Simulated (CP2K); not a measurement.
**C3H7I (1-iodopropane) at HF/3-21G**

Aim: the energy change on altering one bond length of C3H7I (1-iodopropane) at HF/3-21G, from 2 runs. 

The calculation is run with CP2K 2026.2.

4 further runs of the same task are left out: 2 that didn't finish, 2 set aside as unsound or not needed.

## (1) The structure to begin with

C3H7I has 11 atoms, charge 0, and is taken as a singlet. As SMILES, `CCCI`. Geometry: relaxed at PBE0-D4/def2-TZVP. This is one conformer, not always the lowest.

Bond lengths: C1–C2 1.517 Å, C2–C3 1.510 Å, C3–I4 2.153 Å, C1–H5 1.092 Å, C1–H6 1.092 Å, C1–H7 1.094 Å, C2–H8 1.094 Å, C2–H9 1.098 Å, C3–H10 1.089 Å, C3–H11 1.087 Å. Some angles: C1–C2–C3 114.5°, C2–C3–I4 113.1°, C1–C2–H8 110.4°, C1–C2–H9 109.5°, C3–C2–H8 109.5°, C3–C2–H9 106.4°, C2–C1–H5 110.9°, C2–C1–H6 111.1°, C2–C1–H7 111.1°, C2–C3–H10 112.4°.

## (2) The energy at HF/3-21G

Contents of qs.inp:

```
&GLOBAL
    PROJECT qs
    RUN_TYPE ENERGY
    PRINT_LEVEL MEDIUM
&END

&FORCE_EVAL
    METHOD Quickstep
    &DFT
        BASIS_SET_FILE_NAME ./3_21g.basis
        POTENTIAL_FILE_NAME POTENTIAL
        &QS
            METHOD GAPW
            EPS_DEFAULT 1.0E-10
        &END
        # plane-wave cutoff in Ry
        &MGRID
            CUTOFF 280
            REL_CUTOFF 50
            NGRIDS 4
        &END
        &POISSON
            PERIODIC NONE
            POISSON_SOLVER MULTIPOLE
        &END
        # self-consistent field
        &SCF
            SCF_GUESS ATOMIC
            EPS_SCF 1.0E-07
            MAX_SCF 100
            ADDED_MOS 3
            &DIAGONALIZATION
                ALGORITHM STANDARD
            &END
            &MIXING
                METHOD DIRECT_P_MIXING
                ALPHA 0.4
            &END
        &END
        # exchange and correlation
        &XC
            &XC_FUNCTIONAL NONE
            &END
            &HF
                FRACTION 1
                &SCREENING
                    EPS_SCHWARZ 1.0E-10
                &END
                &MEMORY
                    MAX_MEMORY 1050
                &END
            &END
        &END
        # extra output
        &PRINT
            &MOMENTS
                PERIODIC F
                REFERENCE COM
                MAX_MOMENT 1
            &END
            &MO ON
                ENERGIES T
                OCCUPATION_NUMBERS T
                NDIGITS 6
                &EACH
                    QS_SCF 0
                &END
                ADD_LAST NUMERIC
            &END
            &LOWDIN ON
            &END
            &HIRSHFELD OFF
            &END
        &END
    &END
    # structure
    &SUBSYS
        # box in angstrom
        &CELL
            ABC 10.2 11.2 9.9
            PERIODIC NONE
        &END
        &COORD
            C     -0.125200     1.299500    -0.133500
            C      0.263600    -0.096100    -0.582400
            C      0.133400    -1.155500     0.486200
            I     -1.903200    -1.498100     1.094200
            H      0.037200     2.024800    -0.933000
            H     -1.178800     1.342200     0.150800
            H      0.467000     1.614400     0.730200
            H     -0.318100    -0.389200    -1.461100
            H      1.316300    -0.099900    -0.895100
            H      0.654300    -0.885400     1.403800
            H      0.478900    -2.129600     0.148100
        &END
        &TOPOLOGY
            &CENTER_COORDINATES
            &END
        &END
        &KIND C
            BASIS_SET 3-21G
            POTENTIAL ALL
            LEBEDEV_GRID 194
            RADIAL_GRID 100
        &END
        &KIND I
            BASIS_SET 3-21G
            POTENTIAL ALL
            LEBEDEV_GRID 194
            RADIAL_GRID 100
        &END
        &KIND H
            BASIS_SET 3-21G
            POTENTIAL ALL
            LEBEDEV_GRID 194
            RADIAL_GRID 100
        &END
    &END
&END
```

Command:

```
$ OMP_NUM_THREADS=1 cp2k.psmp -i qs.inp -o qs.out
```

Log:

```text
CP2K| version string:                                       CP2K version 2026.2
[...]
 GLOBAL| Method name                                                        CP2K
[...]
 GLOBAL| Run type                                                         ENERGY
[...]
 DFT| Spin restricted Kohn-Sham (RKS) calculation                            RKS
 DFT| Multiplicity                                                             1
[...]
 DFT| Charge                                                                   0
[...]
 QS| Method:                                                                GAPW
[...]
 QS| Density cutoff [a.u.]:                                                140.0
[...]
 QS| Relative density cutoff [a.u.]:                                        25.0
[...]
                             - Atoms:                                         11
[...]
                             - Spherical basis functions:                     72
[...]
 Number of electrons:                                                         78
[...]
     1 P_Mix/Diag. 0.40E+00    2.3     0.44206975     -7005.5550284079 -7.01E+03
[...]
    16 DIIS/Diag.  0.28E-07    0.3     7.4822E-09     -7004.3402202947 -1.09E-11
  *** SCF run converged in    16 steps ***
[...]
  Overlap energy of the core charge distribution:               0.00000598432335
  Self energy of the core charge distribution:              -1682.02009775488705
  Core Hamiltonian energy:                                  -6022.13446153112091
  Hartree energy:                                             397.64561719778277
  Exchange-correlation energy:                                  0.00000000000000
  Hartree-Fock Exchange energy:                              -191.77463975402387
[...]
                     Mulliken Population Analysis
 #  Atom  Element  Kind  Atomic population                           Net charge
       1     C        1          6.583753                             -0.583753
       2     C        1          6.433461                             -0.433461
       3     C        1          6.715039                             -0.715039
       4     I        2         52.897191                              0.102809
       5     H        3          0.789458                              0.210542
       6     H        3          0.776719                              0.223281
       7     H        3          0.800284                              0.199716
       8     H        3          0.769129                              0.230871
       9     H        3          0.769538                              0.230462
      10     H        3          0.735233                              0.264767
      11     H        3          0.730196                              0.269804
 # Total charge                             78.000000                  0.000000
[...]
  Dipole moment [Debye]
    X=  0.2125582E+01 Y=  0.6349430E+00 Z= -0.8420557E+00  Total=      2.3728272
 ENERGY| Total FORCE_EVAL ( QS ) energy [hartree]          -7004.340220294741812
[...]
```

It took 7.5 s on 1 thread of Arm Neoverse V2, shared host; peak memory 0.59 GiB.

## (3) The distorted shape, same level

Contents of molecule.xyz:

```xyz
11

C     -0.228854     1.591741    -0.032066
C      0.159946     0.196141    -0.480966
C      0.029746    -0.863259     0.587634
I     -2.006854    -1.205859     1.195634
H     -0.066454     2.317041    -0.831566
H     -1.282454     1.634441     0.252234
H      0.363346     1.906641     0.831634
H     -0.421754    -0.096959    -1.359666
H      1.212646     0.192341    -0.793666
H      0.550646    -0.593159     1.505234
H      0.478900    -2.129600     0.148100
```

Contents of calc.inp:

```
&FORCE_EVAL
    METHOD Quickstep
    &DFT
        BASIS_SET_FILE_NAME ./3_21g.basis
        POTENTIAL_FILE_NAME POTENTIAL
        &QS
            METHOD GAPW
            EPS_DEFAULT 1.0E-10
        &END QS
        # plane-wave cutoff in Ry
        &MGRID
            CUTOFF 280
            REL_CUTOFF 50
            NGRIDS 4
        &END MGRID
        &POISSON
            PERIODIC NONE
            POISSON_SOLVER MULTIPOLE
        &END POISSON
        &SCF
            SCF_GUESS ATOMIC
            EPS_SCF 1.0E-07
            MAX_SCF 150
            ADDED_MOS 10
            &DIAGONALIZATION
                ALGORITHM STANDARD
            &END DIAGONALIZATION
            &MIXING
                METHOD DIRECT_P_MIXING
                ALPHA 0.4
            &END MIXING
        &END SCF
        # functional
        &XC
            &XC_FUNCTIONAL NONE
            &END XC_FUNCTIONAL
            # exact exchange
            &HF
                FRACTION 1
                &SCREENING
                    EPS_SCHWARZ 1.0E-10
                &END SCREENING
                &MEMORY
                    MAX_MEMORY 1050
                &END MEMORY
            &END HF
        &END XC
        &PRINT
            &MOMENTS
                PERIODIC F
                REFERENCE COM
                MAX_MOMENT 1
            &END MOMENTS
            &MO ON
                ENERGIES T
                OCCUPATION_NUMBERS T
                NDIGITS 6
                &EACH
                    QS_SCF 0
                &END EACH
                ADD_LAST NUMERIC
            &END MO
            &LOWDIN ON
            &END LOWDIN
            &HIRSHFELD OFF
            &END HIRSHFELD
        &END PRINT
    &END DFT
    # atoms, cell and kinds
    &SUBSYS
        # vacuum box
        &CELL
            ABC 10.2 11.4 9.9
            PERIODIC NONE
        &END CELL
        &TOPOLOGY
            COORD_FILE_NAME molecule.xyz
            COORD_FILE_FORMAT XYZ
            &CENTER_COORDINATES
            &END CENTER_COORDINATES
        &END TOPOLOGY
        &KIND C
            BASIS_SET 3-21G
            POTENTIAL ALL
            LEBEDEV_GRID 194
            RADIAL_GRID 100
        &END KIND
        &KIND I
            BASIS_SET 3-21G
            POTENTIAL ALL
            LEBEDEV_GRID 194
            RADIAL_GRID 100
        &END KIND
        &KIND H
            BASIS_SET 3-21G
            POTENTIAL ALL
            LEBEDEV_GRID 194
            RADIAL_GRID 100
        &END KIND
    &END SUBSYS
&END FORCE_EVAL
&GLOBAL
    PROJECT_NAME calc
    RUN_TYPE ENERGY
    PRINT_LEVEL MEDIUM
&END GLOBAL
```

Command:

```
$ OMP_NUM_THREADS=1 cp2k.psmp calc.inp > calc.out
```

Log (excerpt; [...] marks lines left out):

```text
CP2K| version string:                                       CP2K version 2026.2
[...]
 GLOBAL| Method name                                                        CP2K
[...]
 GLOBAL| Run type                                                         ENERGY
[...]
 DFT| Spin restricted Kohn-Sham (RKS) calculation                            RKS
 DFT| Multiplicity                                                             1
[...]
 DFT| Charge                                                                   0
[...]
 QS| Method:                                                                GAPW
[...]
 QS| Density cutoff [a.u.]:                                                140.0
[...]
 QS| Relative density cutoff [a.u.]:                                        25.0
[...]
                             - Atoms:                                         11
[...]
                             - Spherical basis functions:                     72
[...]
 Number of electrons:                                                         78
[...]
     1 P_Mix/Diag. 0.40E+00    2.2     0.44238727     -7005.3389667588 -7.01E+03
[...]
    16 DIIS/Diag.  0.98E-07    0.3     0.00000007     -7004.2967951866  1.82E-12
  *** SCF run converged in    16 steps ***
[...]
  Overlap energy of the core charge distribution:               0.00000504707854
  Self energy of the core charge distribution:              -1682.02009775488705
  Core Hamiltonian energy:                                  -6022.38815130817966
  Hartree energy:                                             397.86408510999587
  Exchange-correlation energy:                                  0.00000000000000
  Hartree-Fock Exchange energy:                              -191.67022884236340
[...]
                     Mulliken Population Analysis
 #  Atom  Element  Kind  Atomic population                           Net charge
       1     C        1          6.587028                             -0.587028
       2     C        1          6.438585                             -0.438585
       3     C        1          6.635516                             -0.635516
       4     I        2         52.877344                              0.122656
[...]
  Dipole moment [Debye]
    X=  0.1942049E+01 Y=  0.8235692E+00 Z= -0.7912585E+00  Total=      2.2529783
 ENERGY| Total FORCE_EVAL ( QS ) energy [hartree]          -7004.296795186614872
[...]
```

Run time: 7.5 s. Hardware: 1 thread of Arm Neoverse V2, shared host; peak memory 0.59 GiB.

## (4) What came out

At HF/3-21G:

| quantity | value |
| --- | --- |
| first shape: total energy | -7004.34022 Eh |
| first shape: dipole moment | 2.37 D |
| first shape: HOMO energy | -9.49 eV |
| first shape: LUMO energy | 3.46 eV |
| first shape: HOMO–LUMO gap | 12.95 eV |
| distorted shape: total energy | -7004.29680 Eh |
| distorted shape: dipole moment | 2.25 D |
| distorted shape: HOMO energy | -9.39 eV |
| distorted shape: LUMO energy | 3.32 eV |
| distorted shape: HOMO–LUMO gap | 12.71 eV |
| energy change with the C3–H11 bond stretched from 1.087 to 1.414 Å | 1.182 eV |

**Reading.** With the C3–H11 bond stretched from 1.087 to 1.414 Å the energy rises by 1.18 eV (27 kcal/mol). The first shape isn't relaxed at this level, so the change isn't measured from a minimum. Relativity is left out (first shape) although the molecule holds a heavy atom. Relativity is left out (distorted shape) although the molecule holds a heavy atom.
